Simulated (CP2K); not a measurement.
# CHCuO2 (SMILES [O+]#[C-]->[Cu][OH]) at PM6

Aim: the vertical ionisation energy of CHCuO2 at PM6, from 2 runs. 

The results are computed with CP2K 2026.2.

### 1 The structure to begin with

The species is CHCuO2 (5 atoms), meant as a singlet with charge 0. SMILES: `[O+]#[C-]->[Cu][OH]`. The shape comes from GFN2-xTB, which is rough for such elements, and wasn't checked as a minimum. This is one conformer, not always the lowest.

Bond lengths: Cu1–C2 1.719 Å, C2–O3 1.139 Å, Cu1–O4 1.664 Å, O4–H5 0.953 Å. Angles: Cu1–C2–O3 179.6°, C2–Cu1–O4 178.6°, Cu1–O4–H5 128.5°.

### 2 Energy and forces at PM6

run.inp

```
&GLOBAL
  PROJECT_NAME run
  RUN_TYPE ENERGY_FORCE
  PRINT_LEVEL MEDIUM
&END GLOBAL

&FORCE_EVAL
  METHOD Quickstep
  &DFT
    CHARGE 0
    MULTIPLICITY 1
    &QS
      METHOD PM6
      EPS_DEFAULT 1.0E-10
      &SE
        &COULOMB
          CUTOFF [angstrom] 50
          RC_RANGE [angstrom] 0
        &END COULOMB
        &EXCHANGE
          CUTOFF [angstrom] 50
          RC_RANGE [angstrom] 0
        &END EXCHANGE
      &END SE
    &END QS
    # isolated system
    &POISSON
      PERIODIC NONE
      POISSON_SOLVER ANALYTIC
    &END POISSON
    &SCF
      SCF_GUESS ATOMIC
      EPS_SCF 1.0E-06
      MAX_SCF 100
      &DIAGONALIZATION
        ALGORITHM STANDARD
      &END DIAGONALIZATION
      &MIXING
        METHOD DIRECT_P_MIXING
        ALPHA 0.4
      &END MIXING
    &END SCF
    &PRINT
      &MOMENTS
        PERIODIC F
        REFERENCE COM
        MAX_MOMENT 1
      &END MOMENTS
      &MO ON
        ENERGIES T
        OCCUPATION_NUMBERS T
        NDIGITS 6
        &EACH
          QS_SCF 0
        &END EACH
        ADD_LAST NUMERIC
      &END MO
      &HIRSHFELD OFF
      &END HIRSHFELD
    &END PRINT
  &END DFT
  # structure
  &SUBSYS
    &CELL
      ABC [angstrom] 8.3 8.8 13.1
      PERIODIC NONE
    &END CELL
    &COORD
      Cu     4.029330     4.716495     6.245400
      C      3.996850     4.770655     7.963350
      O      3.979830     4.799575     9.102040
      O      4.047480     4.701975     4.581910
      H      4.320170     4.000425     3.997960
    &END COORD
  &END SUBSYS
  &PRINT
    &FORCES ON
    &END FORCES
  &END PRINT
&END FORCE_EVAL
```

The run is started by

```console
OMP_NUM_THREADS=1 cp2k.psmp run.inp > run.out
```

Standard output:

```text
CP2K| version string:                                       CP2K version 2026.2
[...]
 GLOBAL| Method name                                                        CP2K
[...]
 GLOBAL| Run type                                                   ENERGY_FORCE
[...]
                             - Atoms:                                          5
[...]
                             - Spherical basis functions:                     22
[...]
 Number of electrons:                                                         28
[...]
     1 P_Mix/Diag. 0.40E+00    0.0     0.96029471       -46.5942851847 -4.66E+01
[...]
    17 DIIS/Diag.  0.20E-06    0.0     0.00000053       -50.5550404826 -6.39E-12
  *** SCF run converged in    17 steps ***
  Core-core repulsion energy [eV]:                           1640.76250511150215
  Core Hamiltonian energy [eV]:                             -2379.96632608443815
  Two-electron integral energy [eV]:                        -1272.93758296454985
  Electronic energy [eV]:                                   -3016.43511756671342
  Total energy [eV]:                                        -1375.67261245521104
  Atomic reference energy [eV]:                              1375.63302437781294
  Heat of formation [kcal/mol]:                                -0.91292282474343
[...]
 SE_DIPOLE| Moment [Debye]         -0.44728180       1.25905115      -4.43593593
 SE_DIPOLE| Derivative [a.u.]       0.00000000       0.00000000       0.00000000
 ENERGY| Total FORCE_EVAL ( QS ) energy [hartree]            -50.555040482579678
 FORCES| Atomic forces [hartree/bohr]
 FORCES|   Atom     x               y               z               |f|
 FORCES|      1 -6.28242869E-04 -3.26308217E-04  9.23987845E-02   9.24014965E-02
 FORCES|      2 -5.76540178E-04  1.14037849E-03  2.51510481E-02   2.51834883E-02
 FORCES|      3 -1.48045854E-04  1.64245223E-04  1.10936474E-02   1.10958509E-02
 FORCES|      4  4.79720517E-03 -9.83877942E-03 -1.36155557E-01   1.36594841E-01
 FORCES|      5 -3.44437627E-03  8.86046392E-03  7.51207747E-03   1.21162229E-02
 FORCES| Sum     4.16333634E-17 -6.93889390E-17 -3.60822483E-16
 FORCES| Total atomic force                                       3.69785108E-16
[...]
```

Run time: 0.4 s. Hardware: 1 thread of Arm Neoverse N1, shared host; peak memory 0.14 GiB.

### 3 The doublet cation at the same level

job.inp

```
&GLOBAL
    PROJECT job
    RUN_TYPE ENERGY_FORCE
    PRINT_LEVEL MEDIUM
&END

&FORCE_EVAL
    METHOD QS
    &DFT
        CHARGE 1
        MULTIPLICITY 2
        LSD T
        # Quickstep
        &QS
            METHOD PM6
            EPS_DEFAULT 1.0E-10
            &SE
                &COULOMB
                    CUTOFF [angstrom] 50
                    RC_RANGE [angstrom] 0
                &END
                &EXCHANGE
                    CUTOFF [angstrom] 50
                    RC_RANGE [angstrom] 0
                &END
            &END
        &END
        # no periodic images
        &POISSON
            PERIODIC NONE
            POISSON_SOLVER ANALYTIC
        &END
        # self-consistent field
        &SCF
            SCF_GUESS ATOMIC
            EPS_SCF 1.0E-06
            MAX_SCF 40
            &OT ON
                MINIMIZER DIIS
                PRECONDITIONER FULL_SINGLE_INVERSE
            &END
            &OUTER_SCF
                EPS_SCF 1.0E-06
                MAX_SCF 5
            &END
        &END
        &PRINT
            &MOMENTS
                PERIODIC F
                REFERENCE COM
                MAX_MOMENT 1
            &END
            &MO_CUBES
                NLUMO 5
                NHOMO -1
                WRITE_CUBE F
            &END
            &HIRSHFELD OFF
            &END
        &END
    &END
    &SUBSYS
        # box in angstrom
        &CELL
            ABC [angstrom] 8.3 8.8 13.1
            PERIODIC NONE
        &END
        &COORD
            Cu     4.029330     4.716495     6.245400
            C      3.996850     4.770655     7.963350
            O      3.979830     4.799575     9.102040
            O      4.047480     4.701975     4.581910
            H      4.320170     4.000425     3.997960
        &END
    &END
    # extra output
    &PRINT
        &FORCES ON
        &END
    &END
&END
```

The run is started by

```console
OMP_NUM_THREADS=1 cp2k.psmp job.inp > job.out
```

Standard output:

```text
CP2K| version string:                                       CP2K version 2026.2
[...]
 GLOBAL| Method name                                                        CP2K
[...]
 GLOBAL| Run type                                                   ENERGY_FORCE
[...]
                             - Atoms:                                          5
[...]
                             - Spherical basis functions:                     22
[...]
 Number of electrons:                                                         14
[...]
     1 OT DIIS     0.80E-01    0.0     0.14246133       -46.7927714096 -4.68E+01
[...]
    30 OT DIIS     0.80E-01    0.0     0.00000095       -50.2469695462 -5.98E-10
  *** SCF run converged in    30 steps ***
  Core-core repulsion energy [eV]:                           1640.76250511150215
  Core Hamiltonian energy [eV]:                             -2296.38768495298791
  Two-electron integral energy [eV]:                        -1423.32879221600683
  Electronic energy [eV]:                                   -3008.05208106099144
  Total energy [eV]:                                        -1367.28957594948929
  Atomic reference energy [eV]:                              1375.63302437781294
  Heat of formation [kcal/mol]:                               192.40450680851518
[...]
 SE_DIPOLE| Moment [Debye]         -0.46744487       1.26415093      -2.08236397
 SE_DIPOLE| Derivative [a.u.]       0.00000000       0.00000000       0.00000000
 *** WARNING in qs_scf_post_se.F:140 :: Printing of MO cube files not ***
 *** implemented for Semi-Empirical method.                           ***
 ENERGY| Total FORCE_EVAL ( QS ) energy [hartree]            -50.246969547275064
 FORCES| Atomic forces [hartree/bohr]
 FORCES|   Atom     x               y               z               |f|
 FORCES|      1  1.18084420E-03 -3.51555187E-03  1.20361062E-02   1.25944968E-02
 FORCES|      2 -2.05671543E-03  4.01747153E-03  9.04760182E-02   9.05885204E-02
 FORCES|      3  2.96849500E-04 -6.05361317E-04 -2.04727085E-02   2.04838077E-02
 FORCES|      4 -3.91125726E-03  1.16469108E-02 -7.15639953E-02   7.26109763E-02
 FORCES|      5  4.49027899E-03 -1.15434692E-02 -1.04754205E-02   1.62218594E-02
 FORCES| Sum    -2.08166817E-17 -1.17961196E-16  5.55111512E-17
 FORCES| Total atomic force                                       1.32021460E-16
[...]
```

Run time: 2.5 s. Hardware: 1 thread of Arm Neoverse N1, shared host; peak memory 0.14 GiB.

### 4 Summary of results

At PM6:

| quantity | value |
| --- | --- |
| singlet CHCuO2: total energy | -50.55504 Eh |
| singlet CHCuO2: dipole moment | 4.63 D |
| singlet CHCuO2: HOMO energy | -8.97 eV |
| singlet CHCuO2: heat of formation at this unrelaxed shape | -0.9 kcal/mol |
| singlet CHCuO2: largest force on an atom | 7.024 eV/Å |
| doublet cation: total energy | -50.24697 Eh |
| doublet cation: heat of formation at this unrelaxed shape | 192.4 kcal/mol |
| doublet cation: largest force on an atom | 4.658 eV/Å |
| vertical ionisation energy (to the doublet cation) | 8.383 eV |

In words: Removing an electron at fixed nuclei costs 8.38 eV (809 kJ/mol). The largest force (singlet CHCuO2) is 7.02 eV/Å: the shape isn't a stationary point for this species at this level. Mulliken charges (doublet cation) run from -0.57 on O4 to +1.01 on Cu1.
